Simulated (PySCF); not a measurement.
# CCSD(T)/DZP-DKH (sfX2C) run of PbO (SMILES [O][Pb])

What is the energy change on altering one bond length of PbO at CCSD(T)/DZP-DKH (sfX2C)? 

Program for the calculation: PySCF 2.14.0.

9 further runs of the same task are left out: 5 for a known fault of the program, 2 that didn't finish, 2 set aside as unsound or not needed.

### Step 1. The structure to begin with

PbO: 2 atoms, total charge 0, spin state singlet. SMILES: `[O][Pb]`. The bond length is the measured one.

Bond lengths: O1–Pb2 1.922 Å.

### Step 2. The energy at CCSD(T)/DZP-DKH (sfX2C)

mol.xyz reads:

```xyz
2
OPb
O      0.000000     0.000000     0.000000
Pb     0.000000     0.000000     1.921813
```

job.py reads:

```python
from pyscf import gto, cc

mol = gto.Mole()
mol.atom = 'mol.xyz'
mol.spin = 0
mol.basis = 'dzp-dkh'
mol.verbose = 4
mol.max_memory = 1860
mol.build()

calc0 = mol.RHF()
calc0 = calc0.x2c()
calc0.kernel()

mycc = cc.CCSD(calc0, frozen=35)
mycc.kernel()
e_t = mycc.ccsd_t()
e_tot = mycc.e_tot + e_t
print(f'total energy: {e_tot:.8f} hartree')
dip = calc0.dip_moment()
pop, q = calc0.mulliken_pop()
```

Started as:

```bash
$ OMP_NUM_THREADS=1 python job.py
```

Log:

```text
PySCF version 2.14.0

[INPUT] num. atoms = 2
[INPUT] num. electrons = 90
[INPUT] charge = 0
[INPUT] spin (= nelec alpha-beta = 2S) = 0
[INPUT] symmetry False subgroup None
[INPUT] Mole.unit = angstrom
[INPUT] Symbol           X                Y                Z      unit          X                Y                Z       unit  Magmom
[INPUT]  1 O      0.000000000000   0.000000000000   0.000000000000 AA    0.000000000000   0.000000000000   0.000000000000 Bohr   0.0
[INPUT]  2 Pb     0.000000000000   0.000000000000   1.921813000000 AA    0.000000000000   0.000000000000   3.631700232629 Bohr   0.0

nuclear repulsion = 180.631648533713
number of shells = 28
number of NR pGTOs = 176
number of NR cGTOs = 78
basis = dzp-dkh
ecp = {}

******** <class 'pyscf.x2c.sfx2c1e.sfX2C1eRHF'> ********
method = sfX2C1eRHF
initial guess = minao
damping factor = 0
level_shift factor = 0
DIIS = <class 'pyscf.scf.diis.CDIIS'>
diis_start_cycle = 1
diis_space = 8
diis_damp = 0
SCF conv_tol = 1e-09
SCF conv_tol_grad = None
SCF max_cycles = 50
direct_scf = True
direct_scf_tol = 1e-13

******** <class 'pyscf.x2c.sfx2c1e.SpinFreeX2CHelper'> ********
approx = 1e
xuncontract = 1
Set gradient conv threshold to 3.16228e-05
Initial guess from minao.
init E= -20939.8302719094
[... 24 lines left out ...]
converged SCF energy = -20945.5882600525
[... 12 lines left out ...]
Init t2, MP2 energy = -20946.1512050631  E_corr(MP2) -0.56294501054752
[... 16 lines left out ...]
CCSD converged
[... 2 lines left out ...]
total energy: -20946.12853935 hartree
Dipole moment(X, Y, Z, Debye):  0.00000,  0.00000,  5.80744
[... 42 lines left out ...]
pop of  1 Pb 8px          0.10074
pop of  1 Pb 8py          0.10074
pop of  1 Pb 8pz          0.08756
pop of  1 Pb 3dxy         1.99782
pop of  1 Pb 3dyz         1.99782
pop of  1 Pb 3dz^2        1.99775
pop of  1 Pb 3dxz         1.99782
pop of  1 Pb 3dx2-y2      1.99782
pop of  1 Pb 4dxy         1.95985
pop of  1 Pb 4dyz         1.95994
pop of  1 Pb 4dz^2        1.95881
pop of  1 Pb 4dxz         1.95994
pop of  1 Pb 4dx2-y2      1.95985
pop of  1 Pb 5dxy         1.07135
pop of  1 Pb 5dyz         1.07717
pop of  1 Pb 5dz^2        1.06864
pop of  1 Pb 5dxz         1.07717
pop of  1 Pb 5dx2-y2      1.07135
pop of  1 Pb 6dxy         0.97096
pop of  1 Pb 6dyz         0.96112
pop of  1 Pb 6dz^2        0.94077
pop of  1 Pb 6dxz         0.96112
pop of  1 Pb 6dx2-y2      0.97096
pop of  1 Pb 4f-3         1.98001
pop of  1 Pb 4f-2         1.98009
pop of  1 Pb 4f-1         1.98016
pop of  1 Pb 4f+0         1.98017
pop of  1 Pb 4f+1         1.98016
pop of  1 Pb 4f+2         1.98009
pop of  1 Pb 4f+3         1.98001
pop of  1 Pb 5f-3         0.01999
pop of  1 Pb 5f-2         0.01991
pop of  1 Pb 5f-1         0.02098
pop of  1 Pb 5f+0         0.02250
pop of  1 Pb 5f+1         0.02098
pop of  1 Pb 5f+2         0.01991
pop of  1 Pb 5f+3         0.01999
 ** Mulliken atomic charges  **
charge of    0O =     -0.92201
charge of    1Pb =      0.92201
```

Wall time 4.5 s (1 thread of Arm Neoverse V2, shared host); peak memory 0.19 GiB.

### Step 3. The distorted shape at the same level

mol.xyz reads:

```xyz
2

O      0.000000     0.000000    -0.480453
Pb     0.000000     0.000000     1.921813
```

input.py reads:

```python
from pyscf import gto, cc

molecule = gto.M(
    atom='mol.xyz',
    basis='dzp-dkh',
    verbose=4,
    max_memory=1860,
)

mf = molecule.RHF()
mf = mf.x2c()
mf.kernel()

mycc = cc.CCSD(mf, frozen=35)
mycc.kernel()
e_t = mycc.ccsd_t()
e_tot = mycc.e_tot + e_t
print('Final energy', e_tot)
mf.analyze()
```

Started as:

```bash
$ OMP_NUM_THREADS=1 python input.py
```

Log:

```text
PySCF version 2.14.0

[INPUT] num. atoms = 2
[INPUT] num. electrons = 90
[INPUT] charge = 0
[INPUT] spin (= nelec alpha-beta = 2S) = 0
[INPUT] symmetry False subgroup None
[INPUT] Mole.unit = angstrom
[INPUT] Symbol           X                Y                Z      unit          X                Y                Z       unit  Magmom
[INPUT]  1 O      0.000000000000   0.000000000000  -0.480453000000 AA    0.000000000000   0.000000000000  -0.907924585726 Bohr   0.0
[INPUT]  2 Pb     0.000000000000   0.000000000000   1.921813000000 AA    0.000000000000   0.000000000000   3.631700232629 Bohr   0.0

nuclear repulsion = 144.505333865409
number of shells = 28
number of NR pGTOs = 176
number of NR cGTOs = 78
basis = dzp-dkh
ecp = {}

******** <class 'pyscf.x2c.sfx2c1e.sfX2C1eRHF'> ********
method = sfX2C1eRHF
initial guess = minao
damping factor = 0
level_shift factor = 0
DIIS = <class 'pyscf.scf.diis.CDIIS'>
diis_start_cycle = 1
diis_space = 8
diis_damp = 0
SCF conv_tol = 1e-09
SCF conv_tol_grad = None
SCF max_cycles = 50
direct_scf = True
direct_scf_tol = 1e-13

******** <class 'pyscf.x2c.sfx2c1e.SpinFreeX2CHelper'> ********
approx = 1e
xuncontract = 1
Set gradient conv threshold to 3.16228e-05
[... 1 set-up line as earlier in the session ...]
init E= -20939.4763614235
[... 64 lines left out ...]
CCSD converged
[... 7 lines left out ...]
Two-electron Energy =                 7806.144014734345546
[... 6 lines left out ...]
MO #3   energy= -508.356009530797  occ= 2
[... 4 lines left out ...]
MO #8   energy= -121.208649865083  occ= 2
[... 4 lines left out ...]
MO #13  energy= -95.8338100881663  occ= 2
[... 4 lines left out ...]
MO #18  energy= -26.433640490489   occ= 2
[... 4 lines left out ...]
MO #23  energy= -16.2971126594139  occ= 2
[... 4 lines left out ...]
MO #28  energy= -6.22899926579644  occ= 2
[... 4 lines left out ...]
MO #33  energy= -3.9522106564679   occ= 2
[... 4 lines left out ...]
MO #38  energy= -1.07995952763446  occ= 2
[... 4 lines left out ...]
MO #43  energy= -0.348937665703721 occ= 2
[... 4 lines left out ...]
MO #48  energy= 0.108062082785426  occ= 0
[... 4 lines left out ...]
MO #53  energy= 0.99270836190559   occ= 0
[... 4 lines left out ...]
MO #58  energy= 2.0217799484363    occ= 0
[... 4 lines left out ...]
MO #63  energy= 2.06530384070784   occ= 0
[... 4 lines left out ...]
MO #68  energy= 2.40064766330568   occ= 0
[... 4 lines left out ...]
MO #73  energy= 3.27736534803317   occ= 0
[... 4 lines left out ...]
MO #78  energy= 3049.61118327374   occ= 0
[... 44 lines left out ...]
pop of  1 Pb 8py          0.00034
pop of  1 Pb 8pz          0.00332
pop of  1 Pb 3dxy         2.00000
pop of  1 Pb 3dyz         2.00000
pop of  1 Pb 3dz^2        2.00000
pop of  1 Pb 3dxz         2.00000
pop of  1 Pb 3dx2-y2      2.00000
pop of  1 Pb 4dxy         1.99989
pop of  1 Pb 4dyz         1.99989
pop of  1 Pb 4dz^2        1.99987
pop of  1 Pb 4dxz         1.99989
pop of  1 Pb 4dx2-y2      1.99989
pop of  1 Pb 5dxy         1.99978
pop of  1 Pb 5dyz         1.99938
pop of  1 Pb 5dz^2        1.99428
pop of  1 Pb 5dxz         1.99938
pop of  1 Pb 5dx2-y2      1.99978
pop of  1 Pb 6dxy         0.00033
pop of  1 Pb 6dyz         0.00039
pop of  1 Pb 6dz^2        0.00057
pop of  1 Pb 6dxz         0.00039
pop of  1 Pb 6dx2-y2      0.00033
pop of  1 Pb 4f-3         1.99983
pop of  1 Pb 4f-2         1.99982
pop of  1 Pb 4f-1         1.99981
pop of  1 Pb 4f+0         1.99981
pop of  1 Pb 4f+1         1.99981
pop of  1 Pb 4f+2         1.99982
pop of  1 Pb 4f+3         1.99983
pop of  1 Pb 5f-3         0.00017
pop of  1 Pb 5f-2         0.00018
pop of  1 Pb 5f-1         0.00025
pop of  1 Pb 5f+0         0.00028
pop of  1 Pb 5f+1         0.00025
pop of  1 Pb 5f+2         0.00018
pop of  1 Pb 5f+3         0.00017
 ** Mulliken atomic charges  **
charge of    0O =     -0.74906
charge of    1Pb =      0.74906
Dipole moment(X, Y, Z, Debye): -0.00000,  0.00000,  7.23185
```

Run time: 4.8 s. Hardware: 1 thread of Arm Neoverse V2, shared host; peak memory 0.19 GiB.

### Step 4. Outcome

Level: CCSD(T)/DZP-DKH (sfX2C), 35 core orbitals frozen.

| quantity | value |
| --- | --- |
| first shape: total energy | -20946.12854 Eh |
| first shape: dipole moment (Hartree–Fock density) | 5.81 D |
| first shape: HOMO energy (Hartree–Fock orbitals) | -9.83 eV |
| first shape: LUMO energy (Hartree–Fock orbitals) | 0.45 eV |
| first shape: HOMO–LUMO gap (Hartree–Fock orbitals) | 10.28 eV |
| first shape: correlation energy (35 core orbitals frozen) | -540.3 mEh |
| first shape: (T) correction | -19.47 mEh |
| first shape: T1 diagnostic | 0.040 |
| distorted shape: total energy | -20946.08581 Eh |
| distorted shape: dipole moment (Hartree–Fock density) | 7.23 D |
| distorted shape: HOMO energy (Hartree–Fock orbitals) | -7.61 eV |
| distorted shape: LUMO energy (Hartree–Fock orbitals) | -0.45 eV |
| distorted shape: HOMO–LUMO gap (Hartree–Fock orbitals) | 7.16 eV |
| distorted shape: correlation energy (35 core orbitals frozen) | -593.6 mEh |
| distorted shape: (T) correction | -45.59 mEh |
| distorted shape: T1 diagnostic | 0.126 |
| energy change with the O1–Pb2 bond stretched from 1.922 to 2.402 Å | 1.163 eV |

With the O1–Pb2 bond stretched from 1.922 to 2.402 Å the energy rises by 1.16 eV (27 kcal/mol). The first shape isn't relaxed at this level, so the change isn't measured from a minimum. The T1 diagnostic (first shape) of 0.040 is above the customary mark for such species, so a single reference may not serve. The triples (first shape) make up 3.6 % of the correlation energy. The T1 diagnostic (distorted shape) of 0.126 is above the customary mark for such species, so a single reference may not serve. The triples (distorted shape) make up 7.7 % of the correlation energy.
